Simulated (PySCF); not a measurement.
# C4H2Pb (Pb(CCH)22+): the cost of one run

The runs use PySCF 2.14.0; BP86, Pb def2-SVP with ECP60, C def2-SVP, H def2-SVP; scalar-relativistic core potentials, no spin–orbit coupling.

3 further runs of the same task are left out: 1 for a known fault of the program, 2 that didn't finish.

### 1 Starting geometry

7 atoms, charge 2, spin multiplicity 1.

Bond lengths: Pb1–C2 2.139 Å, Pb1–C5 2.139 Å, C2–C3 1.220 Å, C3–H4 1.070 Å, C5–C6 1.220 Å, C6–H7 1.070 Å. Angles: C2–Pb1–C5 180.0°, Pb1–C2–C3 180.0°, C2–C3–H4 180.0°, Pb1–C5–C6 180.0°, C5–C6–H7 180.0°.

As a file:

```xyz
7
C4H2Pb
Pb    0.0000    0.0000    0.0000
C     0.0000    0.0000    2.1390
C     0.0000    0.0000    3.3590
H     0.0000    0.0000    4.4290
C     0.0000    0.0000   -2.1390
C     0.0000    0.0000   -3.3590
H     0.0000    0.0000   -4.4290
```

Formal oxidation states: Pb +4.

### 2 SCF at the start, singlet

Contents of run.py (the lines that set the calculation):

```python
mol = gto.M(atom='''
Pb     0.00000     0.00000     0.00000
C      0.00000     0.00000     2.13900
C      0.00000     0.00000     3.35900
H      0.00000     0.00000     4.42900
C      0.00000     0.00000    -2.13900
C      0.00000     0.00000    -3.35900
H      0.00000     0.00000    -4.42900''',
    basis={'Pb': 'def2-SVP', 'C': 'def2-SVP', 'H': 'def2-SVP'},
    ecp={'Pb': 'def2-SVP'},
    charge=2, spin=0)
mf = dft.RKS(mol, xc='B88,P86')
mf.grids.atom_grid = (50, 194)
mf = mf.density_fit()  # fitting sets: Pb def2-universal-JKFIT, C def2-universal-JKFIT, H def2-universal-JKFIT
mf.conv_tol = 1e-08; mf.max_cycle = 55
mf.kernel(dm0)  # dm0: free metal ions and neutral atoms
```

On the command line:

```sh
$ OMP_NUM_THREADS=2 python run.py
```

Q: Estimate wall time and peak memory on 2 threads of Arm Neoverse V1, shared host.

About 2.5 s, with a peak of 0.45 GiB.
